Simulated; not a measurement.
**CO (database structure): how the settings move a single-point run**

Question: which choices in the input matter for CO (database structure)?

Program: an electronic-structure code. Level of theory: reference: DFT PBE, plane waves, PAW, scalar-relativistic, no spin polarisation. These are calculated values, not measurements.

## 1. The starting structure

Symmetry: P2_13, No. 198, cubic system. The conventional cell has a = 5.630 Å, b = 5.630 Å, c = 5.630 Å, α = 90.00°, β = 90.00°, γ = 90.00°. C (site symmetry 3) is surrounded by 1 O at 1.06 Å. O (site symmetry 3) is surrounded by 1 C at 1.06 Å.

Coordinates:

```
CELL_PARAMETERS angstrom
5.63000 0.00000 0.00000
0.00000 5.63000 0.00000
0.00000 0.00000 5.63000
ATOMIC_POSITIONS crystal
C 0.95800 0.95800 0.95800
C 0.54200 0.04200 0.45800
C 0.45800 0.54200 0.04200
C 0.04200 0.45800 0.54200
O 0.06700 0.06700 0.06700
O 0.43300 0.93300 0.56700
O 0.56700 0.43300 0.93300
O 0.93300 0.56700 0.43300
```

## 2. The reference run

File input.yaml:

```yaml
crystal:
  lattice:
    - [5.63, 0.0, 0.0]
    - [0.0, 5.63, 0.0]
    - [0.0, 0.0, 5.63]
  atoms:
    - { symbol: C, position: [0.958, 0.958, 0.958] }
    - { symbol: C, position: [0.542, 0.042, 0.458] }
    - { symbol: C, position: [0.458, 0.542, 0.042] }
    - { symbol: C, position: [0.042, 0.458, 0.542] }
    - { symbol: O, position: [0.067, 0.067, 0.067] }
    - { symbol: O, position: [0.433, 0.933, 0.567] }
    - { symbol: O, position: [0.567, 0.433, 0.933] }
    - { symbol: O, position: [0.933, 0.567, 0.433] }
  symmetry: { tolerance: 0.0003 }
kpoints:
  mp_grid: { grid: [3, 3, 3], shift: [0, 0, 0] }
magnetization:
  spin_polarized: false
scf:
  occupations: { method: fermi_dirac }
hamiltonian:
  pseudopotentials: { kind: paw }
  xc: pbe
basis:
  ecutwfc: 420
output:
  forces: true
  stress: true
  eigenvalues: true
```

Command:

```
$ dft run input.yaml --threads 1 --pin off --max-ram 2560MiB --backend cpu --events-out ev --progress --plain --runs-dir out
```

## 3. Changing settings: lower_state_search light

input.yaml: that of step 2 with these lines changed.

```diff
@@ -21,2 +21,3 @@
   occupations: { method: fermi_dirac }
+  lower_state_search: light
 hamiltonian:
@@ -30 +31,5 @@
   eigenvalues: true
+  write_density: true
+  write_potential: true
+  elf: true
+  volumetric_format: npy
```

## 4. Changed: n_extra_bands 4, eigensolver.kind davidson

input.yaml: that of step 2 with these lines changed.

```diff
@@ -21,2 +21,4 @@
   occupations: { method: fermi_dirac }
+  n_extra_bands: 4
+  eigensolver: { kind: davidson }
 hamiltonian:
```

## 5. Variant: mp_grid.shift [0.5, 0.5, 0.5], occupations.method tetrahedron, accuracy medium

input.yaml: that of step 2 with these lines changed.

```diff
@@ -16,3 +16,3 @@
 kpoints:
-  mp_grid: { grid: [3, 3, 3], shift: [0, 0, 0] }
+  mp_grid: { grid: [3, 3, 3], shift: [0.5, 0.5, 0.5] }
 magnetization:
@@ -20,3 +20,3 @@
 scf:
-  occupations: { method: fermi_dirac }
+  occupations: { method: tetrahedron }
 hamiltonian:
@@ -30 +30,2 @@
   eigenvalues: true
+accuracy: medium
```

## 6. Variant: mp_grid.grid [2, 2, 2], chi_scale 0.3, xc r2scan

input.yaml: that of step 2 with these lines changed.

```diff
@@ -16,3 +16,3 @@
 kpoints:
-  mp_grid: { grid: [3, 3, 3], shift: [0, 0, 0] }
+  mp_grid: { grid: [2, 2, 2], shift: [0, 0, 0] }
 magnetization:
@@ -21,5 +21,6 @@
   occupations: { method: fermi_dirac }
+  initial_density: { chi_scale: 0.3 }
 hamiltonian:
   pseudopotentials: { kind: paw }
-  xc: pbe
+  xc: r2scan
 basis:
@@ -30 +31,5 @@
   eigenvalues: true
+  write_density: true
+  write_potential: true
+  elf: true
+  volumetric_format: npy
```

Q: Predict the outcome of this session. Wanted: for each run, ending; energy change; pressure; gap; force.

As calculated:

| run | ending | energy change | pressure (GPa) | gap (eV) | force (eV/Å) | cycles | time |
| --- | --- | --- | --- | --- | --- | --- | --- |
| reference | converged | 0 | 14.0 | 6.44 | 10.61 | 7 | 1.2 s |
| 1: lower_state_search light | converged | 0.0 meV/atom | 14.0 | 6.44 | 10.61 | 7 | 2 s |
| 2: n_extra_bands 4, eigensolver.kind davidson | converged | 0.0 meV/atom | 14.0 | 6.44 | 10.61 | 8 | 1.8 s |
| 3: mp_grid.shift [0.5, 0.5, 0.5], occupations.method tetrahedron, accuracy medium | converged | -0.1 meV/atom (σ→0) | 14.0 | 6.46 | 10.61 | 8 | 1.2 s |
| 4: mp_grid.grid [2, 2, 2], chi_scale 0.3, xc r2scan | converged | not comparable | 12.4 | 7.18 | 9.69 | 9 | 4.1 s |

Times don't compare one to one where runs were asked for different outputs or read a saved state (see the inputs); cycles may leave out searches for a lower state.

Residual by cycle in the longest SCF loop of each run; runs are numbered as in the table. The quantity is the density residual dr2, in eV.

| cycle | reference | run 1 | run 2 | run 3 | run 4 |
| --- | --- | --- | --- | --- | --- |
| 1 | 0.27 | 0.27 | 0.271 | 0.269 | 28.5 |
| 2 | 0.0411 | 0.0411 | 0.0371 | 0.0392 | 3.91 |
| 3 | 0.00773 | 0.00773 | 0.00709 | 0.00774 | 0.706 |
| 4 | 2.7e-4 | 2.7e-4 | 7.9e-4 | 2.5e-4 | 0.163 |
| 5 | 1.2e-5 | 1.2e-5 | 1.8e-4 | 2.4e-5 | 0.0102 |
| 6 | 7.8e-7 | 7.8e-7 | 5.3e-5 | 2.5e-6 | 3.5e-4 |
| 7 | 2.2e-8 | 2.2e-8 | 1.2e-5 | 1.5e-7 | 3.8e-6 |
| 8 | - | - | 7.5e-8 | 3.1e-9 | 1.3e-7 |
| 9 | - | - | - | - | 2.7e-9 |

Run 4 ran under the cutoff that the potentials recommend, as the log warns, so basis error is mixed into its values. The structure is not at rest: the sound run finds 14 GPa, so these are no properties of the relaxed crystal. 

The gaps are Kohn-Sham values of a semilocal functional, not quasiparticle or optical gaps. Such gaps usually fall short of the measured ones.

Timing: 5 timed runs behind this (inputs of 8 atoms) took 1.2 to 4.1 s of wall time each (median 1.8 s), on one thread of Arm Neoverse V2 or Intel Xeon 6975P-C (Granite Rapids). The hosts were shared, and the program was a development build.
